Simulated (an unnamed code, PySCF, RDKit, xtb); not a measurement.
**C2H5CdF: which of the isomers drawn lies lowest?**

Which of a sample of isomers of C2H5CdF is the most stable in the gas at 298.15 K, and what are its properties? The sample is small against all isomers, and the most stable one of this formula need not be in it. One structure proposed beforehand is put among the starts (marked given), to see whether the search confirms or beats it.

Plan: many cheap relaxations first (GFN2-xTB), then density-functional screening, relaxation at PBE0-D4/def2-SVP, vibrations and a final energy. The numbers are computed, not measured.

1 further run of the same task is left out (set aside as unsound or not needed).

## 1. Drawing up candidates

Isomers were drawn by moving bonds and hydrogen atoms under normal valences; this is a sample, not all of them. O–O, O–halogen and N–halogen bonds and N–N–N chains are not drawn. That gives 1 candidate.

```tsv
label	SMILES	spin
c205	C[CH2][Cd][F]	singlet
```

Candidates are built by distance geometry, with a force field where one applies, in up to four conformers (letters a to d). 6 more come from a given structure, shaken or with two atoms exchanged.

## 2. Search with GFN2-xTB

All 10 starts are relaxed the same way. One of them, c438 (given structure with two atoms exchanged), in full:

Input file start.xyz:

```xyz
9
c438
C     -0.443200     0.879200    -0.199300
C      0.974700    -2.097100    -1.032500
Cd     0.803200    -1.866500    -0.610500
F      0.152900    -0.193600     0.587600
H      0.236500     1.315300    -0.967600
H     -1.377700     0.544300    -0.751400
H     -0.783500     1.744200     0.473000
H      1.088300     0.212000     1.117200
H     -0.562700    -0.584300     1.366400
```

The run is started by

```sh
$ xtb start.xyz --gfn 2 --opt
```

Standard output (excerpt; [...] marks lines left out):

```text
* xtb version 6.7.1
[...]
          :  # basis functions                  21          :
[...]
          :  # electrons                        22          :
[...]
          :  Hamiltonian                  GFN2-xTB          :
[...]
          :  net charge                          0          :
          :  unpaired electrons                  0          :
[...]
   *** convergence criteria satisfied after 32 iterations ***
[...]
   *** GEOMETRY OPTIMIZATION CONVERGED AFTER 108 ITERATIONS ***
[...]
   *** convergence criteria satisfied after 3 iterations ***
[...]
         ::                     SUMMARY                     ::
         :::::::::::::::::::::::::::::::::::::::::::::::::::::
         :: total energy             -12.033845073037 Eh    ::
         :: gradient norm              0.000495723162 Eh/a0 ::
         :: HOMO-LUMO gap              2.697929929553 eV    ::
         ::.................................................::
         :: SCC energy               -12.121689338887 Eh    ::
         :: -> isotropic ES            0.033552402854 Eh    ::
         :: -> anisotropic ES         -0.002247451112 Eh    ::
         :: -> anisotropic XC          0.004041780589 Eh    ::
         :: -> dispersion             -0.004206307427 Eh    ::
         :: repulsion energy           0.087844265850 Eh    ::
         :: add. restraining           0.000000000000 Eh    ::
         :: total charge               0.000000000000 e     ::
         :::::::::::::::::::::::::::::::::::::::::::::::::::::
[...]
        11        2.0000           -0.3105367              -8.4501 (HOMO)
        12                         -0.2113896              -5.7522 (LUMO)
[...]
     #   Z          covCN         q      C6AA      α(0)
     1   6          3.555     0.031    20.979     6.688
     2   6          2.681    -0.272    35.448     9.743
     3  48          0.915     0.197   279.025    35.508
     4   9          0.843    -0.213    11.371     3.984
     5   1          0.924     0.126     1.563     1.955
     6   1          0.925     0.077     2.009     2.217
     7   1          0.925     0.079     1.989     2.206
     8   1          0.928    -0.014     3.304     2.842
     9   1          0.924    -0.011     3.262     2.824
[...]
     #   Z sym  total        # sym  WBO       # sym  WBO       # sym  WBO
 ---------------------------------------------------------------------------
     1   6      3.848 --     6      0.981     7      0.981     5      0.941
                             4      0.908
     2   6      3.110 --     3      1.208     9      0.940     8      0.922
     3  48      1.554 --     2      1.208     4      0.176
     4   9      1.128 --     1      0.908     3      0.176
     5   1      0.984 --     1      0.941
     6   1      0.994 --     1      0.981
     7   1      0.994 --     1      0.981
     8   1      1.000 --     2      0.922
     9   1      1.000 --     2      0.940
 ---------------------------------------------------------------------------
[...]
molecular dipole:
                 x           y           z       tot (Debye)
 q only:       -0.543       0.657      -0.030
   full:       -0.288       0.464       0.787       2.435
molecular quadrupole (traceless):
[...]
          | TOTAL ENERGY              -12.033845073037 Eh   |
          | GRADIENT NORM               0.000495723162 Eh/α |
          | HOMO-LUMO GAP               2.697929929553 eV   |
           -------------------------------------------------
[...]
```

## 3. Distinct minima at GFN2-xTB

8 of the 10 relaxations converged; 4 ended on a minimum already found. 4 distinct structures remain:

```tsv
label	start	SMILES after	spin	energy (kcal/mol)	note
c205b	drawn	C[CH2][Cd][F]	singlet	0.0	
c495	altered	[CH3][CH]([F])[CdH] ‡	singlet	26.5	
c438	altered	[CH2][Cd].[CH3][F] ‡	singlet	73.4	fell apart
c613	altered	[CH3][CH][CdH][F] ‡	triplet	80.5
```

‡ marks the bonded skeleton alone, with all bonds drawn single: no Lewis structure was assigned that passes a check against the bond lengths.

GFN2-xTB has no spin polarisation, so it can't rank spin states and is rough for open shells.

## 4. Single points on the low minima

A choice of the minima (the low ones first, few conformers of a pattern, up to a cap) and the lowest that fell apart get a single point at r2SCAN-D4/def2-SVP on the tight-binding geometry, and one at HF/STO-3G for comparison. The lowest singlets are also tried as triplets at the same geometry (label ending in t). The first, c205b:

Input file input.yaml:

```yaml
crystal:
  periodic: [false, false, false]
  atoms:
    - symbol: C
      position_ang: [-1.915336, -1.637524, -0.937275]
    - symbol: C
      position_ang: [-0.955592, -1.640598, -2.116563]
    - symbol: Cd
      position_ang: [1.027289, -1.578125, -1.234379]
    - symbol: F
      position_ang: [1.027411, -2.514085, 0.559384]
    - symbol: H
      position_ang: [-1.903664, -0.673059, -0.421332]
    - symbol: H
      position_ang: [-1.652746, -2.423516, -0.223268]
    - symbol: H
      position_ang: [-2.936378, -1.821350, -1.277061]
    - symbol: H
      position_ang: [-1.143077, -0.804341, -2.787605]
    - symbol: H
      position_ang: [-1.018292, -2.583368, -2.667174]
basis:
  gaussian:
    orbitals: def2-SVP
total_charge: 0
hamiltonian:
  xc: r2scan
  dispersion: d4
scf:
  lower_state_search: "off"
output: {orbitals: {seedname: orbitals}}
```

The run is started by

```sh
$ dft run input.yaml --threads 2 --pin off --max-ram 5220MiB --events-out events.jsonl --progress --plain --runs-dir runs
```

Standard output (excerpt; [...] marks lines left out):

```text
Warning: RAYON_NUM_THREADS=2 ignored (pool sized by the plan → 2); use --threads N
Functional definition: r2SCAN
  name "r2SCAN"
[...]
1062 factors; their error is unknown
[...]
mean field -9431.11968357 eV, -346.5872557288 hartree, gradient 5.4e-6 eV, S^2 0.000000; 0 other end points of the search recorded, 0 dependent functions left out
reference -9431.11969690 eV, -346.5872562186 hartree; 23, 23 occupied and 75, 75 virtual orbitals, 1062 factors
Total energy: -9431.15722987 eV, -346.5886355298 hartree
Checks for a lower state left out: stability, starts, cluster_reference, orbital_swaps, neighbouring_geometries, increment
```

It took 2.2 s on 2 threads of Arm Neoverse V2, shared host; peak memory 0.12 GiB.

Relative energies in kcal/mol, each column from its lowest structure that stays in one piece:

```tsv
label	SMILES	spin	GFN2-xTB	HF/STO-3G	r2SCAN-D4/def2-SVP
c205b	C[CH2][Cd][F]	singlet	0.0	2.9	0.0
c495	[CH3][CH]([F])[CdH] ‡	singlet	26.5	0.0	20.1
c205bt	C[CH2][Cd][F]	triplet	–	–	50.2
c438	[CH2][Cd].[CH3][F] ‡	singlet	73.4	103.7	68.7
c613	[CH3][CH][CdH][F] ‡	triplet	80.5	55.0	71.6
c495t	[CH3][CH]([F])[CdH] ‡	triplet	–	–	97.2
```

‡ marks the bonded skeleton alone, with all bonds drawn single: no Lewis structure was assigned that passes a check against the bond lengths.

## 5. Relaxing the best candidates

3 candidates are relaxed at PBE0-D4/def2-SVP (chosen among the lowest in one piece, with other spins of them). The first, c205b:

Input file input.yaml:

```yaml
crystal:
  periodic: [false, false, false]
  atoms:
    - {symbol: C, position_ang: [-1.915336, -1.637524, -0.937275]}
    - {symbol: C, position_ang: [-0.955592, -1.640598, -2.116563]}
    - {symbol: Cd, position_ang: [1.027289, -1.578125, -1.234379]}
    - {symbol: F, position_ang: [1.027411, -2.514085, 0.559384]}
    - {symbol: H, position_ang: [-1.903664, -0.673059, -0.421332]}
    - {symbol: H, position_ang: [-1.652746, -2.423516, -0.223268]}
    - {symbol: H, position_ang: [-2.936378, -1.821350, -1.277061]}
    - {symbol: H, position_ang: [-1.143077, -0.804341, -2.787605]}
    - {symbol: H, position_ang: [-1.018292, -2.583368, -2.667174]}
basis:
  gaussian: {orbitals: def2-SVP}
magnetization: {spin_polarized: false, initial_magnetization: 0}
hamiltonian: {xc: {name: PBE0}, dispersion: d4}
scf: {lower_state_search: "off"}
relax: {f_tol: 0.003}
```

The run is started by

```sh
$ dft run input.yaml --threads 2 --pin off --max-ram 5220MiB --events-out events.jsonl --progress --plain --runs-dir runs
```

Standard output (excerpt; [...] marks lines left out):

```text
Warning: RAYON_NUM_THREADS=2 ignored (pool sized by the plan → 2); use --threads N
[...]
Functional definition: PBE0
  name "PBE0"
[...]
1086 factors; integrals over basis functions are off by at most 2.9e-4 eV
[...]
mean field -9426.61790601 eV, -346.4218184548 hartree, gradient 3.2e-6 eV, S^2 0.000000; 0 other end points of the search recorded, 0 dependent functions left out
[...]
reference -9426.61793794 eV, -346.4218196283 hartree; 23, 23 occupied and 75, 75 virtual orbitals, 1086 factors
relax step   1: F+E_penalty+E_count = -9426.74982529 eV  Δ(F+E_penalty+E_count) = +0.000e0 eV  max|allowed force component| = 7.459e-1 eV/Å  Δτ_max = 0.0000 Å  (17 SCF iters, accepted)
[...]
relax step   4: F+E_penalty+E_count = -9427.35378484 eV  Δ(F+E_penalty+E_count) = -1.687e-1 eV  max|allowed force component| = 3.431e-1 eV/Å  Δτ_max = 0.1951 Å  (20 SCF iters, accepted)
[...]
Atom 0 at    -2.226589    -1.605191    -1.060089 Å, force     0.000509     0.002838     0.001729 eV/Å
Atom 1 at    -0.954967    -1.737941    -1.889563 Å, force    -0.000009    -0.002077    -0.001368 eV/Å
Atom 2 at     0.809851    -1.975410    -0.778720 Å, force    -0.001178    -0.000090    -0.000157 eV/Å
Atom 3 at     2.440717    -2.194984     0.247894 Å, force    -0.000341     0.000171    -0.000288 eV/Å
Atom 4 at    -2.197951    -0.732734    -0.388807 Å, force    -0.001517     0.000633     0.001242 eV/Å
Atom 5 at    -2.409692    -2.490652    -0.431483 Å, force     0.000725     0.000423    -0.000335 eV/Å
Atom 6 at    -3.112542    -1.482709    -1.707195 Å, force     0.000815    -0.000539    -0.000357 eV/Å
Atom 7 at    -0.804606    -0.852939    -2.528521 Å, force    -0.000660    -0.000182     0.001597 eV/Å
Atom 8 at    -1.014606    -2.603406    -2.568788 Å, force     0.001656    -0.001177    -0.002062 eV/Å
Dipole moment:    -0.559524     0.075103    -0.343321 e Å
Checks for a lower state left out: stability, starts, cluster_reference, orbital_swaps, neighbouring_geometries, increment
```

Wall time 24 s (2 threads of Arm Neoverse V2, shared host); peak memory 0.18 GiB.

Energy change by step (eV): 0.0000, -0.2471, -0.4353, -0.6040, -0.7238, -0.8111, -0.9110, -0.9766, -0.9981, -1.0000, -1.0023, -1.0023.

After the run. Bond lengths: C1–C2 1.524 Å, C2–Cd3 2.099 Å, Cd3–F4 1.940 Å, C1–H5 1.101 Å, C1–H6 1.101 Å, C1–H7 1.104 Å, C2–H8 1.102 Å, C2–H9 1.102 Å. Some angles: C1–C2–Cd3 115.0°, C2–Cd3–F4 180.0°, C1–C2–H8 111.1°, C1–C2–H9 111.0°, Cd3–C2–H8 106.4°, Cd3–C2–H9 106.4°, C2–C1–H5 112.3°, C2–C1–H6 112.3°, C2–C1–H7 111.1°, H8–C2–H9 106.3°.

## 6. Ranking at PBE0-D4/def2-SVP

```tsv
label	spin	r2SCAN-D4/def2-SVP (kcal/mol)	PBE0-D4/def2-SVP, relaxed (kcal/mol)	time	note
c205b	singlet	0.0	0.0	24 s	
c495	singlet	20.1	29.9	22 s	
c205bt	triplet	50.2	53.2	1.9 min	fell apart ([CH2][CH3].[F][Cd] ‡)
```

‡ marks the bonded skeleton alone, with all bonds drawn single: no Lewis structure was assigned that passes a check against the bond lengths.

c205b: Bond lengths: C1–C2 1.524 Å, C2–Cd3 2.099 Å, Cd3–F4 1.940 Å, C1–H5 1.101 Å, C1–H6 1.101 Å, C1–H7 1.104 Å, C2–H8 1.102 Å, C2–H9 1.102 Å. Some angles: C1–C2–Cd3 115.0°, C2–Cd3–F4 180.0°, C1–C2–H8 111.1°, C1–C2–H9 111.0°, Cd3–C2–H8 106.4°, Cd3–C2–H9 106.4°, C2–C1–H5 112.3°, C2–C1–H6 112.3°, C2–C1–H7 111.1°, H8–C2–H9 106.3°.

c495: Bond lengths: C1–C2 1.511 Å, C2–Cd3 2.153 Å, C2–F4 1.399 Å, C1–H5 1.104 Å, C1–H6 1.101 Å, C1–H7 1.102 Å, C2–H8 1.105 Å, Cd3–H9 1.680 Å. Some angles: C1–C2–Cd3 116.0°, C1–C2–F4 108.7°, Cd3–C2–F4 106.8°, C1–C2–H8 109.0°, Cd3–C2–H8 109.6°, F4–C2–H8 106.4°, C2–C1–H5 110.8°, C2–C1–H6 112.3°, C2–C1–H7 110.4°, C2–Cd3–H9 178.8°.

c205bt: Bond lengths: C1–C2 1.480 Å, Cd3–F4 2.005 Å, C1–H5 1.099 Å, C1–H6 1.110 Å, C1–H7 1.105 Å, C2–H8 1.094 Å, C2–H9 1.096 Å. Angles: C1–C2–H8 122.2°, C1–C2–H9 120.3°, C2–C1–H5 112.2°, C2–C1–H6 110.1°, C2–C1–H7 111.6°, H8–C2–H9 116.8°, H5–C1–H6 108.1°, H5–C1–H7 108.2°, H6–C1–H7 106.5°.

## 7. Are they minima? Harmonic frequencies

The lowest few in one piece go on as finalists (c205bt drops out). Harmonic vibrations at PBE0-D4/def2-SVP test each finalist and give the zero-point energy and the thermal terms. The first, c205b:

Input file input.yaml:

```yaml
crystal:
  periodic: [false, false, false]
  atoms:
    - {symbol: C, position_ang: [-2.226589, -1.605191, -1.060089]}
    - {symbol: C, position_ang: [-0.954967, -1.737941, -1.889563]}
    - {symbol: Cd, position_ang: [0.809851, -1.975410, -0.778720]}
    - {symbol: F, position_ang: [2.440717, -2.194984, 0.247894]}
    - {symbol: H, position_ang: [-2.197951, -0.732734, -0.388807]}
    - {symbol: H, position_ang: [-2.409692, -2.490652, -0.431483]}
    - {symbol: H, position_ang: [-3.112542, -1.482709, -1.707195]}
    - {symbol: H, position_ang: [-0.804606, -0.852939, -2.528521]}
    - {symbol: H, position_ang: [-1.014606, -2.603406, -2.568788]}
basis:
  gaussian: {orbitals: def2-SVP}
hamiltonian: {xc: {name: PBE0}, dispersion: d4}
scf: {lower_state_search: off}
phonons: {}
```

The run is started by

```sh
$ dft run input.yaml --threads 2 --pin off --max-ram 5220MiB --events-out events.jsonl --progress --plain --runs-dir runs
```

Standard output (excerpt; [...] marks lines left out):

```text
Warning: RAYON_NUM_THREADS=2 ignored (pool sized by the plan → 2); use --threads N
[... 2 set-up lines as earlier in the session ...]
[...]
1084 factors; integrals over basis functions are off by at most 2.7e-4 eV
[...]
mean field -9427.62941859 eV, -346.4589908564 hartree, gradient 7.6e-6 eV, S^2 0.000000; 0 other end points of the search recorded, 0 dependent functions left out
[...]
reference -9427.62945324 eV, -346.4589921300 hartree; 23, 23 occupied and 75, 75 virtual orbitals, 1084 factors
[...]
1084 factors; integrals over basis functions are off by at most 2.7e-4 eV
mean field -9427.62925317 eV, -346.4589847775 hartree, gradient 1.4e-6 eV, S^2 0.000000; 0 other end points of the search recorded, 0 dependent functions left out
[...]
reference -9427.62928782 eV, -346.4589860507 hartree; 23, 23 occupied and 75, 75 virtual orbitals, 1084 factors
[...]
1084 factors; integrals over basis functions are off by at most 2.7e-4 eV
[...]
Atom 2 at     0.809851    -1.975410    -0.778720 Å, force    -0.001092     0.000008    -0.000012 eV/Å
Atom 3 at     2.440717    -2.194984     0.247894 Å, force    -0.000468     0.000127    -0.000416 eV/Å
Atom 4 at    -2.197951    -0.732734    -0.388807 Å, force    -0.001526     0.000646     0.001222 eV/Å
Atom 5 at    -2.409692    -2.490652    -0.431483 Å, force     0.000653     0.000448    -0.000322 eV/Å
Atom 6 at    -3.112542    -1.482709    -1.707195 Å, force     0.000796    -0.000558    -0.000376 eV/Å
Atom 7 at    -0.804606    -0.852939    -2.528521 Å, force    -0.000694    -0.000180     0.001620 eV/Å
Atom 8 at    -1.014606    -2.603406    -2.568788 Å, force     0.001617    -0.001175    -0.002050 eV/Å
Dipole moment:    -0.559525     0.075103    -0.343323 e Å
Vibrations: 97.54 120.75 239.23 247.18 486.77 620.44 650.18 946.99 971.64 1058.68 1198.94 1244.62 1393.52 1439.83 1471.34 1475.55 3040.56 3076.30 3122.36 3129.42 3148.85 cm⁻¹, zero-point energy 1.808973 eV
Checks for a lower state left out: stability, starts, cluster_reference, orbital_swaps, neighbouring_geometries, increment
```

Wall time 90 s (2 threads of Arm Neoverse V2, shared host); peak memory 0.18 GiB.

## 8. Zero-point energy and free-energy terms

At 298.15 K and 1 atm, ideal gas, rigid rotor and harmonic oscillator:

```tsv
label	SMILES	spin	point group	lowest mode (cm⁻¹)	zero-point (kcal/mol)	G − E (kcal/mol)
c205b	C[CH2][Cd][F]	singlet	Cs	98	41.7	22.5
c495	[CH3][CH]([F])[CdH] ‡	singlet	C1	158	39.5	20.0
```

Chiral structures get −RT ln 2 for their mirror image.

‡ marks the bonded skeleton alone, with all bonds drawn single: no Lewis structure was assigned that passes a check against the bond lengths.

## 9. The final energy

Each finalist gets a single point at CCSD(T)/def2-SVP + MP2/def2-TZVPP - MP2/def2-SVP.

c205b, CCSD(T)/def2-SVP:

Edit input.yaml of step 7 so:

```diff
@@ -14,4 +14,2 @@
   gaussian: {orbitals: def2-SVP}
-hamiltonian: {xc: {name: PBE0}, dispersion: d4}
-scf: {lower_state_search: off}
-phonons: {}
+correlation: {method: ccsd_t, frozen_orbitals: {F: 1, C: 1, Cd: 0, H: 0}}
```

The run is started by

```sh
$ dft run input.yaml --threads 2 --pin off --max-ram 5220MiB --events-out events.jsonl --progress --plain --runs-dir runs
```

Standard output (excerpt; [...] marks lines left out):

```text
Warning: RAYON_NUM_THREADS=2 ignored (pool sized by the plan → 2); use --threads N
Functional definition: HF
  name "HF"
[...]
1010 factors; integrals over basis functions are off by at most 1.6e-3 eV
[...]
mean field -9381.70192947 eV, -344.7711867622 hartree, gradient 1.7e-6 eV, S^2 0.000000; 0 other end points of the search recorded, 0 dependent functions left out
3 core orbitals not correlated: weight in the atoms' cores, before any rotation towards them, 1.000 or more for the frozen orbitals, at most 0.000 for the correlated occupied ones
reference -9381.70192947 eV, -344.7711867622 hartree; 20, 20 occupied and 75, 75 virtual orbitals, 1010 factors
second order -23.41049445 eV of doubles, -0.00000000 eV of singles
cycle   1  -23.15972058 eV  change    2.5e-1 eV  update   1.2e-1
[...]
cycle   9  -23.80073621 eV  change    3.2e-5 eV  update   4.4e-5
perturbative correction -0.58190028 eV, -0.0213844410 hartree
Total energy: -9406.08456597 eV, -345.6672321262 hartree
```

It took 16 s on 2 threads of Arm Neoverse V2, shared host; peak memory 0.52 GiB.

## 10. c205b at MP2/def2-TZVPP

Edit input.yaml of step 9 so:

```diff
@@ -13,3 +13,3 @@
 basis:
-  gaussian: {orbitals: def2-SVP}
-correlation: {method: ccsd_t, frozen_orbitals: {F: 1, C: 1, Cd: 0, H: 0}}
+  gaussian: {orbitals: def2-TZVPP}
+correlation: {method: mp2, frozen_orbitals: {F: 1, C: 1, Cd: 0, H: 0}}
```

The run is started by

```sh
$ dft run input.yaml --threads 2 --pin off --max-ram 5220MiB --events-out events.jsonl --progress --plain --runs-dir runs
```

Standard output:

```text
Warning: RAYON_NUM_THREADS=2 ignored (pool sized by the plan → 2); use --threads N
[... 2 set-up lines as earlier in the session ...]
  exchange = exact_x
  correlation = 0
1351 factors; integrals over basis functions are off by at most 1.1e-3 eV
mean field evaluation 1: about -9384.3309 eV, gradient 4.4e1 eV
mean field evaluation 2: about -9384.6174 eV, gradient 4.4e1 eV
mean field evaluation 4: about -9388.5288 eV, gradient 3.6e0 eV
mean field evaluation 8: about -9388.5867 eV, gradient 3.2e-1 eV
mean field evaluation 16: about -9388.5871 eV, gradient 2.1e-6 eV
mean field -9388.58713513 eV, -345.0242134029 hartree, gradient 2.1e-6 eV, S^2 0.000000; 0 other end points of the search recorded, 0 dependent functions left out
3 core orbitals not correlated: weight in the atoms' cores, before any rotation towards them, 1.000 or more for the frozen orbitals, at most 0.000 for the correlated occupied ones
reference -9388.58713513 eV, -345.0242134029 hartree; 20, 20 occupied and 196, 196 virtual orbitals, 1351 factors
second order -36.30503594 eV of doubles, -0.00000000 eV of singles
Total energy: -9424.89217106 eV, -346.3583988651 hartree
```

Wall time 5.7 s (2 threads of Arm Neoverse V2, shared host); peak memory 0.46 GiB.

[end of part 1 of 2]
